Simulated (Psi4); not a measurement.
# C2HCl2Si (SMILES C#C[Si](Cl)Cl): a chain of runs

We compute a geometry optimisation (doublet C2HCl2Si, UPBE0/def2-SVPD), then the energy (singlet C2HCl2Si+, PBE0/def2-SVPD), then a geometry optimisation (singlet C2HCl2Si+, PBE0/def2-SVPD), then the energy (singlet C2HCl2Si−, PBE0/def2-SVPD), then a geometry optimisation (singlet C2HCl2Si−, PBE0/def2-SVPD) of C2HCl2Si. 

The calculation is run with Psi4 1.11.

## 1. The system as given

C2HCl2Si: 6 atoms, total charge 0, spin state doublet. As SMILES, `C#C[Si](Cl)Cl`. Geometry: relaxed at PBE0-D4/def2-TZVP. The run starts from this shape.

Bond lengths: C1–C2 1.208 Å, C2–Si3 1.804 Å, Si3–Cl4 2.043 Å, Si3–Cl5 2.043 Å, C1–H6 1.066 Å. Angles: C1–C2–Si3 172.9°, C2–Si3–Cl4 109.7°, C2–Si3–Cl5 109.7°, Cl4–Si3–Cl5 110.2°, C2–C1–H6 179.0°.

## 2. A structure relaxation at UPBE0/def2-SVPD (density fitting) (run 1)

Contents of input.in:

```
memory 1600 MB

molecule molecule1 {
  0 2
  C      1.324500     0.483500     1.111500
  C      0.521500     0.095400     0.297200
  Si    -0.504400    -0.583800    -1.021800
  Cl    -1.914000    -1.830600    -0.226100
  Cl    -1.406000     0.937000    -2.046300
  H      2.020400     0.834500     1.839400
  symmetry c1
}

set {
  basis def2-SVPD
  reference uks
}

result = opt('pbe0')
```

The run is started by

```
psi4 input.in input.out -n 1
```

input.out:

```text
Psi4 1.11 release

gradient() will perform analytic gradient computation.

   => Loading Basis Set <=

    Name: DEF2-SVPD
    Role: ORBITAL
    Keyword: BASIS

         ---------------------------------------------------------
                                   SCF
                              UKS Reference
                        1 Threads,   1525 MiB Core
         ---------------------------------------------------------

  ==> Geometry <==

    Molecular point group: c1
    Full point group: C1

    Geometry (in Angstrom), charge = 0, multiplicity = 2:

       Center              X                  Y                   Z               Mass
    ------------   -----------------  -----------------  -----------------  -----------------
         C            2.186994499380     0.807226579111     1.837907958585    12.000000000000
         C            1.383994499380     0.419126579111     1.023607958585    12.000000000000
         SI           0.358094499380    -0.260073420889    -0.295392041415    27.976926534650
         CL          -1.051505500620    -1.506873420889     0.500307958585    34.968852682000
         CL          -0.543505500620     1.260726579111    -1.319892041415    34.968852682000
         H            2.882894499380     1.158226579111     2.565807958585     1.007825032230

  Running in c1 symmetry.

  Rotational constants: A =      0.08147  B =      0.07493  C =      0.04104 [cm^-1]
  Rotational constants: A =   2442.41879  B =   2246.27330  C =   1230.24217 [MHz]
  Nuclear repulsion =  293.774262050739480

  Charge       = 0
  Multiplicity = 2
  Electrons    = 61
  Nalpha       = 31
  Nbeta        = 30

  ==> Algorithm <==

  SCF Algorithm Type is DF.
  DIIS enabled.
  MOM disabled.
  Fractional occupation disabled.
  Guess Type is SAD.
  Energy threshold   = 1.00e-08
  Density threshold  = 1.00e-08
  Integral threshold = 1.00e-12

  ==> Primary Basis <==

  Basis Set: DEF2-SVPD
    Blend: DEF2-SVPD
    Number of shells: 52
    Number of basis functions: 126
    Number of Cartesian functions: 136
    Spherical Harmonics?: true
    Max angular momentum: 2

  ==> DFT Potential <==

   => LibXC <=

    Version 7.1.2

   => Composite Functional: PBE0 <=

    PBE0 Hyb-GGA Exchange-Correlation Functional

    Deriv               =              1
    GGA                 =           TRUE
    Meta                =          FALSE

    Exchange Hybrid     =           TRUE
    MP2 Hybrid          =          FALSE

   => Exchange Functionals <=

    0.7500   Perdew, Burke & Ernzerhof

   => Exact (HF) Exchange <=

    0.2500               HF

   => Correlation Functionals <=

    1.0000   Perdew, Burke & Ernzerhof

   => LibXC Density Thresholds  <==

    XC_HYB_GGA_XC_PBEH:  1.00E-15

   => Molecular Quadrature <=

    Radial Scheme          =       TREUTLER
    Pruning Scheme         =           NONE
    Nuclear Scheme         =       TREUTLER

    Blocking Scheme        =         OCTREE
    BS radius alpha        =              1
    Pruning alpha          =              1
    Radial Points          =             75
    Spherical Points       =            302
    Total Points           =         130066
    Total Blocks           =           1051
    Max Points             =            256
    Max Functions          =            118
    Weights Tolerance      =       1.00E-15

   => Loading Basis Set <=

    Name: (DEF2-SVPD AUX)
    Role: JKFIT
    Keyword: DF_BASIS_SCF

  ==> Integral Setup <==

  DFHelper Memory: AOs need 0.069 GiB; user supplied 0.744 GiB.
  SCF_SUBTYPE=INCORE selected. In-core MEM_DF algorithm will be used.
  Using in-core AOs.

  ==> MemDFJK: Density-Fitted J/K Matrices <==

    J tasked:                   Yes
    K tasked:                   Yes
    wK tasked:                   No
    Memory [MiB]:               761
    Algorithm:                 Core
    Schwarz Cutoff:           1E-12
    Mask sparsity (%):       3.1116
    Fitting Condition:        1E-10

   => Auxiliary Basis Set <=

  Basis Set: (DEF2-SVPD AUX)
    Blend: DEF2-UNIVERSAL-JKFIT
    Number of shells: 170
    Number of basis functions: 552
    Number of Cartesian functions: 663
    Spherical Harmonics?: true
    Max angular momentum: 4

  Cached 100.0% of DFT collocation blocks in 0.374 [GiB].

  Minimum eigenvalue in the overlap matrix is 4.0933874216E-05.
  Reciprocal condition number of the overlap matrix is 5.4104220284E-06.
    Using symmetric orthogonalization.

  ==> Pre-Iterations <==

  SCF Guess: Superposition of Atomic Densities via on-the-fly atomic UHF (no occupation information).

   -------------------------
    Irrep   Nso     Nmo
   -------------------------
     A        126     126
   -------------------------
    Total     126     126
   -------------------------

  ==> Iterations <==

                           Total Energy        Delta E     RMS |[F,P]|

[... 2 lines left out ...]
   @DF-UKS iter   2: -1285.09818132593136    4.28886e-01   7.37584e-03 DIIS/ADIIS
[... 2 lines left out ...]
   @DF-UKS iter   5: -1285.75872477481403   -1.26981e-02   3.75691e-04 DIIS/ADIIS
[... 2 lines left out ...]
   @DF-UKS iter   8: -1285.76005708943762   -5.65259e-06   6.69000e-06 DIIS
[... 2 lines left out ...]
   @DF-UKS iter  11: -1285.76005808192917   -8.34916e-08   7.39249e-07 DIIS
[... 2 lines left out ...]
   @DF-UKS iter  14: -1285.76005812254402   -1.00476e-09   9.91243e-08 DIIS
[... 2 lines left out ...]
   @DF-UKS iter  17: -1285.76005812299832   -8.64020e-12   7.52414e-09 DIIS
[... 10 lines left out ...]
   @S^2 Expected:                7.500000000E-01
[... 2 lines left out ...]
   @S   Observed:                5.000000000E-01
[... 48 lines left out ...]
    Nuclear Repulsion Energy =            293.7742620507394804
[... 2 lines left out ...]
    DFT Exchange-Correlation Energy =     -66.5213577096115785
[... 2 lines left out ...]
    Total Energy =                      -1285.7600581229983163
[... 25 lines left out ...]
 Dipole Z            :         -2.7832890            3.1492011            0.3659121
[... 126 lines left out ...]
	Measures of convergence in internal coordinates in au.
[... 90 lines left out ...]
    Weights Tolerance      =       1.00E-15
[... 53 lines left out ...]
   @DF-UKS iter   1: -1285.76063359217233   -3.48122e-02   1.27783e-04 DIIS/ADIIS
[... 2 lines left out ...]
   @DF-UKS iter   4: -1285.76079528482819   -6.19213e-06   4.38925e-06 DIIS
[... 2 lines left out ...]
   @DF-UKS iter   7: -1285.76079550137820   -3.47700e-09   1.55451e-07 DIIS
[... 2 lines left out ...]
   @DF-UKS iter  10: -1285.76079550222175   -6.86668e-11   2.22795e-08 DIIS
[... 10 lines left out ...]
   @Spin Contamination Metric:   3.438988382E-03
[... 2 lines left out ...]
   @S   Expected:                5.000000000E-01
[... 9 lines left out ...]
  @DF-UKS Final Energy: -1285.76079550225086
[... 5 lines left out ...]
    Two-Electron Energy =                 843.1682551387388003
[... 2 lines left out ...]
    VV10 Nonlocal Energy =                  0.0000000000000000
[... 25 lines left out ...]
 Dipole Y            :         -1.1989063            1.3167625            0.1178562
[... 94 lines left out ...]
	                                 ==> Convergence Check <==
[... 8 lines left out ...]
	  Convergence Criteria     1.00e-06 *    3.00e-04 *             o    1.20e-03 *             o
[... 94 lines left out ...]
   @DF-UKS iter   0: -1285.75596368037554   -1.28576e+03   2.29805e-04
[... 2 lines left out ...]
   @DF-UKS iter   3: -1285.76085498587486   -1.66154e-05   1.52476e-05 DIIS
[... 2 lines left out ...]
   @DF-UKS iter   6: -1285.76085691206526   -5.55224e-09   2.19987e-07 DIIS
[... 2 lines left out ...]
   @DF-UKS iter   9: -1285.76085691487424   -4.01087e-10   3.37727e-08 DIIS
[... 2 lines left out ...]
  Energy and wave function converged.
[... 10 lines left out ...]
   @S^2 Observed:                7.534060372E-01
[... 3 lines left out ...]
    Final Occupation by Irrep:
[... 11 lines left out ...]
    One-Electron Energy =               -2352.8827534237952932
[... 2 lines left out ...]
    Empirical Dispersion Energy =           0.0000000000000000
[... 25 lines left out ...]
 Dipole X            :         -3.4780953            4.2103338            0.7322385
[... 45 lines left out ...]
    Weights Tolerance      =       1.00E-15
[... 56 lines left out ...]
	   Step    Total Energy     Delta E     Max Force     RMS Force      Max Disp      RMS Disp
[... 94 lines left out ...]
                           Total Energy        Delta E     RMS |[F,P]|
[... 3 lines left out ...]
   @DF-UKS iter   2: -1285.76085961032459    8.39204e-08   8.10498e-06 DIIS
[... 2 lines left out ...]
   @DF-UKS iter   5: -1285.76086028070745   -3.58614e-09   1.12778e-07 DIIS
[... 2 lines left out ...]
   @DF-UKS iter   8: -1285.76086028090776   -1.38698e-11   1.20988e-08 DIIS
[... 10 lines left out ...]
   @Spin Contamination Metric:   3.399505480E-03
[... 2 lines left out ...]
   @S   Expected:                5.000000000E-01
[... 45 lines left out ...]
  @DF-UKS Final Energy: -1285.76086028091504
[... 5 lines left out ...]
    Two-Electron Energy =                 842.5120995541670936
[... 2 lines left out ...]
    VV10 Nonlocal Energy =                  0.0000000000000000
    Total Energy =                      -1285.7608602809152671

  UHF NO Occupations:
  HONO-2 :   29  A 1.9997335
  HONO-1 :   30  A 1.9987936
  HONO-0 :   31  A 1.0000000
  LUNO+0 :   32  A 0.0012064
  LUNO+1 :   33  A 0.0002665
  LUNO+2 :   34  A 0.0000734
  LUNO+3 :   35  A 0.0000560

Computation Completed

Properties will be evaluated at   0.000000,   0.000000,   0.000000 [a0]

Properties computed using the SCF density matrix

 Multipole Moments:

 ------------------------------------------------------------------------------------
     Multipole            Electronic (a.u.)      Nuclear  (a.u.)        Total (a.u.)
 ------------------------------------------------------------------------------------

 L = 1.  Multiply by 2.5417464519 to convert [e a0] to [Debye]
 Dipole X            :         -3.4738815            4.2114018            0.7375203
 Dipole Y            :         -1.1980707            1.3148331            0.1167624
 Dipole Z            :         -2.7913299            3.1747813            0.3834515
 Magnitude           :                                                    0.8394074

 ------------------------------------------------------------------------------------

	total time  =          6 seconds =       0.10 minutes

         ------------------------------------------------------------
                                   SCF GRAD
         ------------------------------------------------------------

  ==> Geometry <==

    Molecular point group: c1
    Full point group: C1

    Geometry (in Angstrom), charge = 0, multiplicity = 2:

       Center              X                  Y                   Z               Mass
    ------------   -----------------  -----------------  -----------------  -----------------
         C            2.206287462196     0.812734674697     1.851634984624    12.000000000000
         C            1.400091272260     0.418894519506     1.027695007578    12.000000000000
         SI           0.372185188390    -0.264859698641    -0.298838087218    27.976926534650
         CL          -1.065664393316    -1.517708279062     0.505971711637    34.968852682000
         CL          -0.553335417868     1.273241618338    -1.329587166028    34.968852682000
         H            2.902709606928     1.169973564103     2.589237926433     1.007825032230

  Nuclear repulsion =  290.835096612657082

   => Molecular Quadrature <=

    Radial Scheme          =       TREUTLER
    Pruning Scheme         =           NONE
    Nuclear Scheme         =       TREUTLER

    Blocking Scheme        =         OCTREE
    BS radius alpha        =              1
    Pruning alpha          =              1
    Radial Points          =             75
    Spherical Points       =            302
    Total Points           =         130106
    Total Blocks           =           1054
    Max Points             =            255
    Max Functions          =            119
    Weights Tolerance      =       1.00E-15

  -Total Gradient:
     Atom            X                  Y                   Z
    ------   -----------------  -----------------  -----------------
       1       -0.000029718226     0.000009507873     0.000008416346
       2        0.000077652129     0.000048493467     0.000092266436
       3       -0.000099645993    -0.000025880575    -0.000062718737
       4        0.000056216937    -0.000013336822     0.000008819337
       5        0.000057726661     0.000000437837     0.000000268051
       6        0.000009428584    -0.000002198908    -0.000001243715

	total time  =          1 seconds =       0.02 minutes

    			-----------------------------------------

    			 OPTKING 3.0: for geometry optimizations

    			        with contributions from

    			-----------------------------------------

	                            ===> Fragment 1 <==

	 Z (Atomic Numbers)          Masses                          Geom
	       6.000000            12.000000          4.16927906  1.53584595  3.49908301
	       6.000000            12.000000          2.64578906  0.79159592  1.94206210
	      14.000000            27.976927          0.70332807 -0.50051229 -0.56472214
	      17.000000            34.968853         -2.01381385 -2.86805299  0.95614796
	      17.000000            34.968853         -1.04565240  2.40607795 -2.51255560
	       1.000000             1.007825          5.48532618  2.21092961  4.89295055

	 - Coordinate -           - BOHR/RAD -       - ANG/DEG -
	 R(1,2)           =         2.302009           1.218171
	 R(1,6)           =         2.032384           1.075491
	 R(2,3)           =         3.424422           1.812126
[... 9 lines of this table left out ...]
	 D(1,2,3,5)       =        -2.092205        -119.874519

	        --- Internal Coordinate Step in ANG or DEG, aJ/ANG or AJ/DEG ---
	-------------------------------------------------------------------------------
	           Coordinate      Previous         Force          Change          New
	           ----------      --------        ------          ------        ------
	               R(1,2)       1.21817        0.00030        0.00001       1.21819
	               R(1,6)       1.07549        0.00009        0.00001       1.07550
	               R(2,3)       1.81213       -0.00066       -0.00017       1.81195
[... 9 lines of this table left out ...]
	           D(1,2,3,5)    -119.87452       -0.00000       -0.01919    -119.89371
	-------------------------------------------------------------------------------

	                                 ==> Convergence Check <==

	Measures of convergence in internal coordinates in au.

	Criteria marked as inactive (o), active & met (*), and active & unmet ( ).

	----------------------------------------------------------------------------------------------
	   Step    Total Energy     Delta E     Max Force     RMS Force      Max Disp      RMS Disp
	----------------------------------------------------------------------------------------------
	  Convergence Criteria     1.00e-06 *    3.00e-04 *             o    1.20e-03 *             o
	----------------------------------------------------------------------------------------------
	     4   -1285.76086028   -3.37e-06      9.34e-05 *    4.30e-05 o    5.98e-04 *    2.55e-04 o  ~
	----------------------------------------------------------------------------------------------

Next Geometry in Ang
	Fragment 1 (Ang)

	    C   2.2063801033   0.8126681018   1.8515586058
	    C   1.4003000649   0.4187444055   1.0275235186
	   Si   0.3725296751  -0.2649614016  -0.2989028847
	   Cl  -1.0658265725  -1.5173780967   0.5059008498
	   Cl  -0.5535887725   1.2730950392  -1.3293514514
	    H   2.9024792203   1.1701083508   2.5893857389

    Final optimized geometry and variables:
    Molecular point group: c1
    Full point group: C1

    Geometry (in Angstrom), charge = 0, multiplicity = 2:

    C            2.206287462196     0.812734674697     1.851634984624
    C            1.400091272260     0.418894519506     1.027695007578
    SI           0.372185188390    -0.264859698641    -0.298838087218
    CL          -1.065664393316    -1.517708279062     0.505971711637
    CL          -0.553335417868     1.273241618338    -1.329587166028
    H            2.902709606928     1.169973564103     2.589237926433

    Psi4 run time: 0:00:36.26

[set-up sections that repeat, and orbital energies of the middle runs, are left out above]
```

Standard output:

```text
Optimizer: Optimization complete!
```

Wall time 37 s (1 thread of AMD EPYC 9R45 (Zen 5), shared host); peak memory 0.74 GiB.

The path in brief:

```
step  energy from the first frame kept (eV)  largest force (eV/Å)
   0                                 0.0000                0.8985
   1                                -0.0201                0.2310
   2                                -0.0217                0.0520
   3                                -0.0218                0.0067
```

After the run. Bond lengths: C1–C2 1.218 Å, C2–Si3 1.812 Å, Si3–Cl4 2.070 Å, Si3–Cl5 2.070 Å, C1–H6 1.075 Å. Angles: C1–C2–Si3 173.0°, C2–Si3–Cl4 109.7°, C2–Si3–Cl5 109.7°, Cl4–Si3–Cl5 109.4°, C2–C1–H6 178.9°.

## 3. The singlet cation: the energy at PBE0/def2-SVPD (density fitting) (run 2)

Contents of job.in:

```
memory 1.6 GB

molecule system {
  1 1
  C      1.343793     0.489008     1.125227
  C      0.537597     0.095168     0.301287
  Si    -0.490309    -0.588586    -1.025246
  Cl    -1.928159    -1.841435    -0.220436
  Cl    -1.415830     0.949515    -2.055995
  H      2.040215     0.846247     1.862830
  symmetry c1
}

set {
  basis def2-SVPD
}

energy_value, wavefunction = energy("pbe0", return_wfn=True)
print_variables()
```

The run is started by

```
psi4 -i job.in -o job.out -n 1
```

job.out, cut to the lines that bear on the results:

```text
[...]
  Running in c1 symmetry.
[...]
  Nuclear repulsion =  290.835083902833162
[...]
  Multiplicity = 1
[...]
  Nalpha       = 30
  Nbeta        = 30
[...]
    Number of basis functions: 126
[...]
   @DF-RKS iter   1: -1285.25532533238675    8.51850e-02   4.16649e-03 DIIS/ADIIS
[...]
   @DF-RKS iter  10: -1285.43450514969913   -3.38730e-08   3.41467e-07 DIIS
[...]
  @DF-RKS Final Energy: -1285.43450514969913
   => Energetics <=
    Nuclear Repulsion Energy =            290.8350839028331620
    One-Electron Energy =               -2339.2300715953388135
    Two-Electron Energy =                 829.1888869189333491
    DFT Exchange-Correlation Energy =     -66.2284043761267753
    Empirical Dispersion Energy =           0.0000000000000000
    VV10 Nonlocal Energy =                  0.0000000000000000
    Total Energy =                      -1285.4345051496991346
[...]
```

Wall time 5.1 s (1 thread of AMD EPYC 9R45 (Zen 5), shared host); peak memory 0.66 GiB.

(Part 1 of 3 ends here.)
